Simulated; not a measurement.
# ZrTaC2: a trial structure relaxed, part 2 of 3

Aim: relax a trial structure of ZrTaC2 and see where it ends.

DFT PBE, scalar-relativistic, plane waves, PAW.

## (3) Rough relaxation on the coarse mesh

input.yaml reads:

```yaml
crystal:
  lattice:
    - [-2.41520197, 2.41520197, 2.92542806]
    - [2.41520197, -2.41520197, 2.92542806]
    - [2.41520197, 2.41520197, -2.92542806]
  atoms:
    - { symbol: Zr, position: [0.75, 0.25, 0.5] }
    - { symbol: Ta, position: [0.25, 0.75, 0.5] }
    - { symbol: C, position: [0.61363749, 0.61363749, 0.0] }
    - { symbol: C, position: [0.38636251, 0.38636251, 0.0] }
basis:
  ecutwfc: 420
kpoints:
  mp_grid: { grid: [6, 6, 6] }
hamiltonian:
  xc: pbe
scf:
  occupations: { method: gaussian, width: 0.1 }
  lower_state_search: "off"
output:
  forces: true
  stress: true
  eigenvalues: true
relax:
  adjacent_minimum: "off"
  f_tol: 0.04
  max_steps: 70
  cell: { stress_tol: 0.4 }
```

The run is started by

```sh
$ dft run input.yaml --threads 1 --pin off --max-ram 2560MiB --backend cpu --events-out ev --progress --plain --runs-dir out
```

What it wrote:

```text
Warning: RAYON_NUM_THREADS=1 ignored (pool sized by the plan → 1); use --threads N
Engine: dft, aarch64-unknown-linux-gnu
Pseudopotentials: kind: paw
Pseudopotential: Zr, paw, valence charge 12, recommended cutoff 420 eV (normal), Zr.paw
Pseudopotential: Ta, paw, valence charge 13, recommended cutoff 420 eV (normal), Ta.paw
Pseudopotential: C, paw, valence charge 4, recommended cutoff 420 eV (normal), C.paw
Functional definition: PBE
  parameter kappa = 0.804
  parameter beta = 0.06672455060314922
  exchange = pbe_x(kappa = kappa, mu = beta*pi^2/3)
  correlation = pbe_c(beta = beta)
Crystal: 4 atoms, lattice volume = 68.258 Å³
Basis set: ecut = 420 eV, 1341 PW (Γ), exchange–correlation on 64×64×64 points (8 copies of the dense FFT grid, shifted against one another)
Bands: 21, of which v1, the nominal top of the filled ones, is band 17 counted from 1 (16 counted from 0)
Symmetry: 8 space group operations
Space group: I-4m2 (ITA 119), of the structure as read, at distance tolerance 4.1e-5 Å
k-points: 30 of 216 (time reversal used)
Non-local potential: Zr, projectors of the file, l = 0: 3, l = 1: 2, l = 2: 2, l = 3: 2
Non-local potential: Ta, projectors of the file, l = 0: 3, l = 1: 2, l = 2: 2, l = 3: 1
Non-local potential: C, projectors of the file, l = 0: 2, l = 1: 2, l = 2: 1
PAW form: soft (Blöchl's): semilocal exchange-correlation on the pseudo side does not see the compensation charge
PAW one-centre angular grid: Zr, 590 points (default); XC on 64 Gauss nodes
PAW one-centre angular grid: Ta, 590 points (default); XC on 64 Gauss nodes
PAW one-centre angular grid: C, 110 points (default); XC on 64 Gauss nodes
Initial density: superposition of atomic densities (neutral atoms: chi_scale 0, normalization atom), corrected by the library's trained network
Initial wavefunctions: pseudopotential atomic-orbital guess
Functional: x = pbe(κ = 0.804, μ = 0.2195149727645171), c = pbe(β = 0.06672455060314922)
SCF iter   1: F=—  HF=-14614.540091 eV  |F-HF|=—  |Δ(HF+E_count)|=         —  Δρ=8.66e-3  dr2=5.77e-2  ethr=1.77e-3  ⟨swp⟩=4.5  Hψ=2782  notcnv=0
preconditioner: auto → Kerker (q_TF=auto, 2.417 Å⁻¹)  [metal: Δε(μ)=0.035 eV  Ē_g=6.045 eV  σ=0.100 eV  W_gap=0.19  n_scr=14 (ndim 8)  ℏωp=18.5 eV  f_vac=0.000  D(μ)=4.32/eV (n_scr^D=50)]
SCF iter   2: F=—  HF=-14614.530900 eV  |F-HF|=—  |Δ(HF+E_count)|=   9.19e-3  Δρ=4.33e-3  dr2=1.26e-2  ethr=1.75e-4  ⟨swp⟩=1.0  Hψ=870  notcnv=0
SCF iter   3: F=—  HF=-14614.529584 eV  |F-HF|=—  |Δ(HF+E_count)|=   1.32e-3  Δρ=1.40e-3  dr2=1.91e-3  ethr=3.82e-5  ⟨swp⟩=2.7  Hψ=1018  notcnv=0
SCF iter   4: F=—  HF=-14614.529499 eV  |F-HF|=—  |Δ(HF+E_count)|=   8.46e-5  Δρ=5.07e-4  dr2=2.10e-4  ethr=5.78e-6  ⟨swp⟩=2.0  Hψ=804  notcnv=0
SCF iter   5: F=—  HF=-14614.529530 eV  |F-HF|=—  |Δ(HF+E_count)|=   3.05e-5  Δρ=1.88e-4  dr2=4.09e-5  ethr=6.35e-7  ⟨swp⟩=2.0  Hψ=796  notcnv=0
SCF iter   6: F=—  HF=-14614.529532 eV  |F-HF|=—  |Δ(HF+E_count)|=   1.98e-6  Δρ=6.40e-5  dr2=4.62e-6  ethr=1.24e-7  ⟨swp⟩=2.0  Hψ=760  notcnv=0
SCF iter   7: F=—  HF=-14614.529533 eV  |F-HF|=—  |Δ(HF+E_count)|=   1.17e-6  Δρ=1.52e-5  dr2=2.80e-7  ethr=1.40e-8  ⟨swp⟩=2.0  Hψ=837  notcnv=0
SCF iter   8: F=-14614.529533 eV  HF=-14614.529533 eV  |F-HF|=5.01e-9  |Δ(HF+E_count)|=   4.81e-9  Δρ=3.91e-6  dr2=1.42e-8  ethr=3.03e-10  ⟨swp⟩=6.2  Hψ=2434  notcnv=0
SCF 1 converged in 8 iterations: F = -14614.529533 eV  dr2 = 1.42e-8
relax step   1: F+E_penalty+E_count = -14614.52953302 eV  Δ(F+E_penalty+E_count) = +0.000e0 eV  max|allowed force component| = 3.555e0 eV/Å  Δτ_max = 0.0000 Å  P = -17.794 GPa  Ω = 68.258 Å³  (8 SCF iters, dr2 threshold 1.00e-7 eV, accepted)
Crystal: 4 atoms, lattice volume = 61.434 Å³
Basis set: ecut = 420 eV, 1193 PW (Γ), exchange–correlation on 64×64×64 points (8 copies of the dense FFT grid, shifted against one another)
Initial density: handed on by an earlier stage of this run
Initial wavefunctions: those handed on with the density
iter 1 solved again at ethr=1.27e-3 eV; its pass at ethr=3.10e-3 eV (dr2=4.18e-1 eV) is discarded
SCF iter   1: F=—  HF=-14615.845860 eV  |F-HF|=—  |Δ(HF+E_count)|=         —  Δρ=2.06e-2  dr2=4.23e-1  ethr=1.27e-3  ⟨swp⟩=1.0  Hψ=4046  notcnv=0
preconditioner: auto → Kerker (q_TF=auto, 2.460 Å⁻¹)  [metal: Δε(μ)=0.015 eV  Ē_g=6.560 eV  σ=0.100 eV  W_gap=0.09  n_scr=14 (ndim 8)  ℏωp=19.5 eV  f_vac=0.000  D(μ)=2.02/eV (n_scr^D=14)]
SCF iter   2: F=—  HF=-14615.762655 eV  |F-HF|=—  |Δ(HF+E_count)|=   8.32e-2  Δρ=7.72e-3  dr2=5.40e-2  ethr=1.27e-3  ⟨swp⟩=2.0  Hψ=947  notcnv=0
SCF iter   3: F=—  HF=-14615.749008 eV  |F-HF|=—  |Δ(HF+E_count)|=   1.36e-2  Δρ=3.36e-3  dr2=1.13e-2  ethr=1.64e-4  ⟨swp⟩=1.0  Hψ=854  notcnv=0  defer=1
SCF iter   4: F=—  HF=-14615.745492 eV  |F-HF|=—  |Δ(HF+E_count)|=   3.52e-3  Δρ=8.10e-4  dr2=6.37e-4  ethr=3.43e-5  ⟨swp⟩=2.7  Hψ=1005  notcnv=0  defer=1
SCF iter   5: F=—  HF=-14615.745419 eV  |F-HF|=—  |Δ(HF+E_count)|=   7.30e-5  Δρ=3.26e-4  dr2=1.22e-4  ethr=1.93e-6  ⟨swp⟩=2.0  Hψ=760  notcnv=0  defer=1
SCF iter   6: F=—  HF=-14615.745410 eV  |F-HF|=—  |Δ(HF+E_count)|=   9.29e-6  Δρ=9.40e-5  dr2=8.16e-6  ethr=3.70e-7  ⟨swp⟩=2.0  Hψ=769  notcnv=0  defer=1
SCF iter   7: F=—  HF=-14615.745411 eV  |F-HF|=—  |Δ(HF+E_count)|=   1.02e-6  Δρ=2.26e-5  dr2=4.94e-7  ethr=2.47e-8  ⟨swp⟩=2.0  Hψ=842  notcnv=0  defer=1
SCF iter   8: F=-14615.745411 eV  HF=-14615.745411 eV  |F-HF|=5.24e-9  |Δ(HF+E_count)|=   5.96e-8  Δρ=6.27e-6  dr2=2.31e-8  ethr=1.21e-9  ⟨swp⟩=6.3  Hψ=2581  notcnv=0
SCF 2 converged in 8 iterations: F = -14615.745411 eV  dr2 = 2.31e-8
relax step   2: F+E_penalty+E_count = -14615.74541096 eV  Δ(F+E_penalty+E_count) = -1.216e0 eV  max|allowed force component| = 2.792e0 eV/Å  Δτ_max = 0.0233 Å  P = -10.623 GPa  Ω = 61.434 Å³  energy of the carried Pulay correction = +7.400e-3 eV  (8 SCF iters, dr2 threshold 4.00e-7 eV, accepted)
Crystal: 4 atoms, lattice volume = 56.560 Å³
Basis set: ecut = 420 eV, 1097 PW (Γ), exchange–correlation on 64×64×64 points (8 copies of the dense FFT grid, shifted against one another)
iter 1 solved again at ethr=2.18e-3 eV; its pass at ethr=3.10e-3 eV (dr2=7.21e-1 eV) is discarded
SCF iter   1: F=—  HF=-14616.674833 eV  |F-HF|=—  |Δ(HF+E_count)|=         —  Δρ=3.40e-2  dr2=7.23e-1  ethr=2.18e-3  ⟨swp⟩=1.0  Hψ=4480  notcnv=0
preconditioner: auto → Kerker (q_TF=auto, 2.494 Å⁻¹)  [metal: Δε(μ)=0.022 eV  Ē_g=6.781 eV  σ=0.100 eV  W_gap=0.13  n_scr=14 (ndim 8)  ℏωp=20.4 eV  f_vac=0.000  D(μ)=3.28/eV (n_scr^D=26)]
SCF iter   2: F=—  HF=-14616.532824 eV  |F-HF|=—  |Δ(HF+E_count)|=   1.42e-1  Δρ=1.30e-2  dr2=8.31e-2  ethr=2.18e-3  ⟨swp⟩=2.0  Hψ=856  notcnv=0
SCF iter   3: F=—  HF=-14616.509327 eV  |F-HF|=—  |Δ(HF+E_count)|=   2.35e-2  Δρ=5.33e-3  dr2=1.95e-2  ethr=2.52e-4  ⟨swp⟩=1.1  Hψ=833  notcnv=0
SCF iter   4: F=—  HF=-14616.503281 eV  |F-HF|=—  |Δ(HF+E_count)|=   6.05e-3  Δρ=1.18e-3  dr2=1.45e-3  ethr=5.92e-5  ⟨swp⟩=2.1  Hψ=822  notcnv=0
SCF iter   5: F=—  HF=-14616.502922 eV  |F-HF|=—  |Δ(HF+E_count)|=   3.59e-4  Δρ=3.37e-4  dr2=6.67e-5  ethr=4.39e-6  ⟨swp⟩=2.1  Hψ=850  notcnv=0
SCF iter   6: F=—  HF=-14616.502917 eV  |F-HF|=—  |Δ(HF+E_count)|=   5.61e-6  Δρ=1.36e-4  dr2=1.32e-5  ethr=2.02e-7  ⟨swp⟩=2.1  Hψ=847  notcnv=0
SCF iter   7: F=-14616.502918 eV  HF=-14616.502918 eV  |F-HF|=6.31e-8  |Δ(HF+E_count)|=   7.64e-7  Δρ=2.21e-5  dr2=3.64e-7  ethr=1.21e-9  ⟨swp⟩=4.8  Hψ=3146  notcnv=0
SCF 3 converged in 7 iterations: F = -14616.502918 eV  dr2 = 3.64e-7
relax step   3: F+E_penalty+E_count = -14616.50291757 eV  Δ(F+E_penalty+E_count) = -7.575e-1 eV  max|allowed force component| = 2.103e-1 eV/Å  Δτ_max = 0.0444 Å  P = -0.668 GPa  Ω = 56.560 Å³  energy of the carried Pulay correction = +1.318e-2 eV  (7 SCF iters, dr2 threshold 4.00e-7 eV, accepted)
Crystal: 4 atoms, lattice volume = 56.838 Å³
Basis set: ecut = 420 eV, 1131 PW (Γ), exchange–correlation on 64×64×64 points (8 copies of the dense FFT grid, shifted against one another)
iter 1 solved again at ethr=6.00e-4 eV; its pass at ethr=3.10e-3 eV (dr2=1.98e-1 eV) is discarded
SCF iter   1: F=—  HF=-14616.597139 eV  |F-HF|=—  |Δ(HF+E_count)|=         —  Δρ=1.68e-2  dr2=1.99e-1  ethr=6.00e-4  ⟨swp⟩=1.0  Hψ=4380  notcnv=0
preconditioner: auto → Kerker (q_TF=auto, 2.492 Å⁻¹)  [metal: Δε(μ)=0.026 eV  Ē_g=6.726 eV  σ=0.100 eV  W_gap=0.14  n_scr=14 (ndim 8)  ℏωp=20.3 eV  f_vac=0.000  D(μ)=2.77/eV (n_scr^D=26)]
SCF iter   2: F=—  HF=-14616.563527 eV  |F-HF|=—  |Δ(HF+E_count)|=   3.36e-2  Δρ=6.60e-3  dr2=2.32e-2  ethr=6.00e-4  ⟨swp⟩=2.0  Hψ=821  notcnv=0
SCF iter   3: F=—  HF=-14616.559696 eV  |F-HF|=—  |Δ(HF+E_count)|=   3.83e-3  Δρ=2.74e-3  dr2=4.33e-3  ethr=7.03e-5  ⟨swp⟩=1.1  Hψ=648  notcnv=0
SCF iter   4: F=—  HF=-14616.559087 eV  |F-HF|=—  |Δ(HF+E_count)|=   6.09e-4  Δρ=4.76e-4  dr2=9.35e-5  ethr=1.31e-5  ⟨swp⟩=1.8  Hψ=811  notcnv=0
SCF iter   5: F=—  HF=-14616.559096 eV  |F-HF|=—  |Δ(HF+E_count)|=   9.45e-6  Δρ=1.22e-4  dr2=8.68e-6  ethr=2.83e-7  ⟨swp⟩=2.1  Hψ=895  notcnv=0
SCF iter   6: F=—  HF=-14616.559097 eV  |F-HF|=—  |Δ(HF+E_count)|=   1.07e-6  Δρ=2.32e-5  dr2=4.21e-7  ethr=2.63e-8  ⟨swp⟩=2.3  Hψ=902  notcnv=0
SCF iter   7: F=-14616.559097 eV  HF=-14616.559097 eV  |F-HF|=9.33e-9  |Δ(HF+E_count)|=   3.48e-8  Δρ=7.25e-6  dr2=4.65e-8  ethr=1.21e-9  ⟨swp⟩=5.6  Hψ=2637  notcnv=0
SCF 4 converged in 7 iterations: F = -14616.559097 eV  dr2 = 4.65e-8
relax step   4: F+E_penalty+E_count = -14616.55909747 eV  Δ(F+E_penalty+E_count) = -5.618e-2 eV  max|allowed force component| = 3.759e-1 eV/Å  Δτ_max = 0.0294 Å  P = +0.797 GPa  Ω = 56.838 Å³  energy of the carried Pulay correction = +1.284e-2 eV  (7 SCF iters, dr2 threshold 4.00e-7 eV, accepted)
Crystal: 4 atoms, lattice volume = 57.182 Å³
iter 1 solved again at ethr=1.55e-5 eV; its pass at ethr=3.10e-3 eV (dr2=5.13e-3 eV) is discarded
SCF iter   1: F=—  HF=-14616.565975 eV  |F-HF|=—  |Δ(HF+E_count)|=         —  Δρ=3.64e-3  dr2=5.71e-3  ethr=1.55e-5  ⟨swp⟩=2.0  Hψ=3744  notcnv=0
preconditioner: auto → Kerker (q_TF=auto, 2.489 Å⁻¹)  [metal: Δε(μ)=0.102 eV  Ē_g=6.578 eV  σ=0.100 eV  W_gap=0.48  n_scr=14 (ndim 8)  ℏωp=20.2 eV  f_vac=0.000  D(μ)=2.91/eV (n_scr^D=26)]
SCF iter   2: F=—  HF=-14616.564666 eV  |F-HF|=—  |Δ(HF+E_count)|=   1.31e-3  Δρ=1.88e-3  dr2=1.46e-3  ethr=1.55e-5  ⟨swp⟩=1.2  Hψ=659  notcnv=0
SCF iter   3: F=—  HF=-14616.564170 eV  |F-HF|=—  |Δ(HF+E_count)|=   4.96e-4  Δρ=2.84e-4  dr2=5.08e-5  ethr=4.42e-6  ⟨swp⟩=2.0  Hψ=794  notcnv=0
SCF iter   4: F=—  HF=-14616.564159 eV  |F-HF|=—  |Δ(HF+E_count)|=   1.06e-5  Δρ=8.91e-5  dr2=4.32e-6  ethr=1.54e-7  ⟨swp⟩=2.0  Hψ=868  notcnv=0
SCF iter   5: F=—  HF=-14616.564159 eV  |F-HF|=—  |Δ(HF+E_count)|=   4.02e-7  Δρ=3.45e-5  dr2=7.58e-7  ethr=1.21e-9  ⟨swp⟩=6.2  Hψ=3004  notcnv=0
SCF iter   6: F=-14616.564159 eV  HF=-14616.564159 eV  |F-HF|=8.85e-9  |Δ(HF+E_count)|=   1.99e-8  Δρ=7.07e-6  dr2=3.27e-8  ethr=1.21e-9  ⟨swp⟩=4.2  Hψ=2028  notcnv=0
SCF 5 converged in 6 iterations: F = -14616.564159 eV  dr2 = 3.27e-8
relax step   5: F+E_penalty+E_count = -14616.56415943 eV  Δ(F+E_penalty+E_count) = -5.062e-3 eV  max|allowed force component| = 3.286e-2 eV/Å  Δτ_max = 0.0087 Å  P = -0.364 GPa  Ω = 57.182 Å³  energy of the carried Pulay correction = +1.242e-2 eV  (6 SCF iters, dr2 threshold 4.00e-7 eV, accepted)
Crystal: 4 atoms, lattice volume = 57.074 Å³
iter 1 solved again at ethr=2.07e-6 eV; its pass at ethr=3.10e-3 eV (dr2=6.83e-4 eV) is discarded
SCF iter   1: F=—  HF=-14616.564691 eV  |F-HF|=—  |Δ(HF+E_count)|=         —  Δρ=1.02e-3  dr2=7.10e-4  ethr=2.07e-6  ⟨swp⟩=2.0  Hψ=3692  notcnv=0
preconditioner: auto → none  [insulator: Δε(μ)=0.114 eV  Ē_g=6.593 eV  σ=0.100 eV  W_gap=0.51  n_scr=14 (ndim 8)  ℏωp=20.3 eV  f_vac=0.000  D(μ)=2.79/eV (n_scr^D=26)  ε∞_Penn≈10.4]
SCF iter   2: F=—  HF=-14616.564527 eV  |F-HF|=—  |Δ(HF+E_count)|=   1.64e-4  Δρ=1.89e-4  dr2=1.06e-5  ethr=2.07e-6  ⟨swp⟩=2.0  Hψ=841  notcnv=0
SCF iter   3: F=—  HF=-14616.564522 eV  |F-HF|=—  |Δ(HF+E_count)|=   4.81e-6  Δρ=8.42e-5  dr2=1.77e-6  ethr=3.21e-8  ⟨swp⟩=2.2  Hψ=941  notcnv=0
iter 4 did not close the SCF: its close was put off for the readings that it lacked (scf_convergence_deferred on its scf_iter line)
SCF iter   4: F=-14616.564522 eV  HF=-14616.564522 eV  |F-HF|=1.98e-10  |Δ(HF+E_count)|=   8.82e-8  Δρ=8.87e-6  dr2=2.50e-8  ethr=5.37e-9  ⟨swp⟩=2.5  Hψ=811  notcnv=0
iter 5 did not close the SCF: its close was put off for the readings that it lacked (scf_convergence_deferred on its scf_iter line)
SCF iter   5: F=-14616.564522 eV  HF=-14616.564522 eV  |F-HF|=2.15e-10  |Δ(HF+E_count)|=   5.69e-9  Δρ=1.89e-6  dr2=1.07e-9  ethr=7.58e-11  ⟨swp⟩=2.1  Hψ=923  notcnv=0
SCF iter   6: F=-14616.564522 eV  HF=-14616.564522 eV  |F-HF|=4.37e-11  |Δ(HF+E_count)|=  5.20e-10  Δρ=4.26e-7  dr2=9.93e-11  ethr=3.24e-12  ⟨swp⟩=1.1  Hψ=1651  notcnv=0
SCF 6 converged in 6 iterations: F = -14616.564522 eV  dr2 = 9.93e-11
relax step   6: F+E_penalty+E_count = -14616.56452165 eV  Δ(F+E_penalty+E_count) = -3.622e-4 eV  max|allowed force component| = 6.861e-3 eV/Å  Δτ_max = 0.0008 Å  P = +0.050 GPa  Ω = 57.074 Å³  energy of the carried Pulay correction = +1.255e-2 eV  (6 SCF iters, dr2 threshold 4.00e-7 eV, accepted)
Basis set: ecut = 420 eV, 1131 PW (Γ), exchange–correlation on 60×60×60 points (8 copies of the dense FFT grid, shifted against one another)
Initial wavefunctions: pseudopotential atomic-orbital guess (no wavefunctions were taken with the density)
iter 1 solved again at ethr=3.79e-8 eV; its pass at ethr=3.10e-3 eV (dr2=1.25e-5 eV) is discarded
SCF iter   1: F=—  HF=-14616.563468 eV  |F-HF|=—  |Δ(HF+E_count)|=         —  Δρ=3.92e-4  dr2=8.59e-6  ethr=3.79e-8  ⟨swp⟩=3.4  Hψ=4746  notcnv=0
preconditioner: auto → Kerker (q_TF=auto, 2.490 Å⁻¹)  [metal: Δε(μ)=0.104 eV  Ē_g=6.588 eV  σ=0.100 eV  W_gap=0.48  n_scr=14 (ndim 8)  ℏωp=20.3 eV  f_vac=0.000  D(μ)=2.82/eV (n_scr^D=26)]
SCF iter   2: F=—  HF=-14616.563538 eV  |F-HF|=—  |Δ(HF+E_count)|=   7.00e-5  Δρ=2.09e-4  dr2=2.35e-6  ethr=2.60e-8  ⟨swp⟩=2.2  Hψ=764  notcnv=0
SCF iter   3: F=—  HF=-14616.563566 eV  |F-HF|=—  |Δ(HF+E_count)|=   2.76e-5  Δρ=1.36e-5  dr2=9.08e-8  ethr=7.12e-9  ⟨swp⟩=2.0  Hψ=880  notcnv=0
SCF iter   4: F=-14616.563566 eV  HF=-14616.563566 eV  |F-HF|=5.99e-9  |Δ(HF+E_count)|=   1.81e-8  Δρ=3.24e-6  dr2=1.28e-9  ethr=7.76e-12  ⟨swp⟩=4.2  Hψ=2838  notcnv=0
SCF 7 converged in 4 iterations: F = -14616.563566 eV  dr2 = 1.28e-9
relax step   7: F+E_penalty+E_count = -14616.56356569 eV  Δ(F+E_penalty+E_count) = +9.560e-4 eV  max|allowed force component| = 5.375e-3 eV/Å  Δτ_max = 0.0000 Å  P = -0.012 GPa  Ω = 57.074 Å³  stress off target by 1.32e-1 GPa  SCF on the basis re-selected at this cell (its energy is not comparable with the rows above)  (4 SCF iters)
basis re-selected at this cell: Δ(F+E_penalty+E_count) = +9.560e-4 eV, ΔP = -0.062 GPa vs the last step (what re-selecting the basis moved, of the pressure what is left beyond the Pulay correction that the steps carried, after the strain that the cell walked since its last selection, with what the two solves' SCF thresholds leave and, on support functions, any second-order correction that the steps lacked; it is no measure of the basis error at this ecutwfc). The dense FFT grid was sized anew with the basis: this SCF ran on 30×30×30 points, the steps before it on 32×32×32, so part of this shift can come from that change (see relax.cell in the input reference). This SCF's stress stands 1.32e-1 GPa from its target on what of the cell is left free (relax.cell.stress_tol is 4.00e-1 GPa) and its largest allowed force component is 5.37e-3 eV/Å (relax.f_tol is 4.00e-2 eV/Å): within both
SCF converged after 4 iterations
Free energy (F): -14616.563566 eV
Harris-Foulkes:  -14616.563566 eV  (|F-HF|=5.99e-9)
Internal energy: -14616.549455 eV  (E = F + TS)
E sigma→0 (E₀):  -14616.556510 eV
Entropy (-TS):   -0.014111 eV (-3.528 meV/atom)
Fermi energy:    13.857520 eV
--- Per-component energies (eV) ---
  E_band       = -214.306765
  E_kinetic    = 877.637216
  E_local      = -1540.786159  (includes V_loc(G=0)·N_el)
  E_nonlocal   = 148.062530
  E_hartree    = 510.211966
  E_xc         = -476.367900
  E_vxc        = -514.337167  (∫ρ·V_xc dr)
  E_paw        = -11548.089567  (= ΣΔE_a)
  E_vpaw       = -205.307211  (= ΣTr[D̂ρ^β])
  E_aug_tail   = 0.000209  (compensation charges beyond the density's cutoff)
  E_ewald      = -2587.217750
  E_smearing   = -0.014111  (= −TS)
  E_closure    = -0.000000  (closes the sum)
  Σ components = -14616.563566   (vs F -14616.563566, Δ=0.00e0)
--- Forces (eV/Å), atoms counted from 1 ---
  atom   1  Zr    -0.00000000     0.00000000     0.00000000
  atom   2  Ta     0.00000000     0.00000000     0.00000000
  atom   3  C      0.00000000     0.00000000     0.00537496
  atom   4  C     -0.00000000    -0.00000000    -0.00537496
  max |Σ_I F_I| component: 4.14e-17 eV/Å
--- Stress (GPa, compression-positive) ---
       -0.084179       0.000000       0.000000
        0.000000      -0.084179       0.000000
        0.000000       0.000000       0.131723
  P = ⅓ Tr σ = -0.0122 GPa (-0.122 kbar)
--- Band table (eV; the first three rows and the last of 30) ---
  k-point 0: bands = ["-53.8712", "-34.1732", "-20.5236", "-20.3678", "-20.3678", "-12.4069", "-12.2861", "-12.2861", "0.0640", "5.3850", "8.3748", "8.9991", "8.9991", "11.8341", "11.9957", "14.5545", "14.5545", "17.1477", "17.1477", "18.0016", "18.7540"]
  k-point 1: bands = ["-53.8711", "-34.1725", "-20.5260", "-20.3725", "-20.3688", "-12.4119", "-12.3297", "-12.2956", "0.3033", "5.7790", "7.8678", "9.2554", "9.5858", "12.2334", "12.6194", "13.5006", "13.9736", "15.6397", "16.4485", "17.4123", "18.0658"]
  k-point 2: bands = ["-53.8708", "-34.1703", "-20.5311", "-20.3859", "-20.3819", "-12.4211", "-12.3650", "-12.3129", "0.7392", "6.6848", "7.5424", "9.6573", "10.4109", "11.4235", "12.2733", "13.0619", "13.3334", "15.0356", "16.0010", "16.7745", "18.0218"]
  k-point 29: bands = ["-53.8708", "-34.1699", "-20.5484", "-20.3772", "-20.3772", "-12.4603", "-12.3024", "-12.3024", "0.6932", "4.6456", "8.5030", "10.2764", "10.2764", "12.6518", "12.9919", "13.4518", "13.4518", "15.8039", "16.4159", "16.4159", "18.3701"]
--- Relaxed structure (6 steps of the walk, 6 accepted, 1 SCFs on fresh bases) ---
  F+E_penalty+E_count = -14616.56356569 eV   max|allowed force component| = 5.375e-3 eV/Å   (the final SCF, on the basis selected at the relaxed cell)
  cell:  # Å, volume = 57.0739 Å³
    - [-2.130901220921701, 2.130901220921701, 3.1423221721559296]
    - [2.130901220921701, -2.130901220921701, 3.1423221721559296]
    - [2.130901220921701, 2.130901220921701, -3.1423221721559296]
  atoms:
    - { symbol: Zr, position: [0.75, 0.24999999999999997, 0.5] }
    - { symbol: Ta, position: [0.24999999999999997, 0.75, 0.5] }
    - { symbol: C, position: [0.6218044073914307, 0.6218044073914307, -5.941017399294005e-34] }
    - { symbol: C, position: [0.3781955926085692, 0.3781955926085692, 9.100231151433772e-34] }
```

It took 32 s on 1 thread of Arm Neoverse V2, shared host; peak memory 0.39 GiB.

The steps of the relaxation:

```
step  energy from step 1 (eV/cell)  largest force component (eV/Å)  pressure (GPa)  volume (Å³)
   1                        0.0000                          3.5549          -17.79        68.26
   2                       -1.2159                          2.7917          -10.62        61.43
   3                       -1.9734                          0.2103           -0.67        56.56
   4                       -2.0296                          0.3759            0.80        56.84
   5                       -2.0346                          0.0329           -0.36        57.18
   6                       -2.0350                          0.0069            0.05        57.07
   7                       -2.0340                          0.0054           -0.01        57.07
```

Step 1 is the start. Step 7 repeats the geometry before it on a plane-wave basis chosen anew for that cell, so its energy need not be comparable with the rows above.

Lengths and angles in the start's conventional setting:

|  | before | after | change |
| --- | --- | --- | --- |
| a (Å) | 4.830 | 4.262 | -11.8 % |
| b (Å) | 4.830 | 4.262 | -11.8 % |
| c (Å) | 5.851 | 6.285 | +7.4 % |
| volume (Å³/atom) | 17.06 | 14.27 | -16.4 % |
| shortest distance (Å) | 1.330 | 1.531 | +15.1 % |
| space group (0.01 Å) | I-4m2 | I-4m2 | same |

Forces and stress were held to the start's 8 operations: a distortion of lower symmetry was not tested.

[end of part 2 of 3]
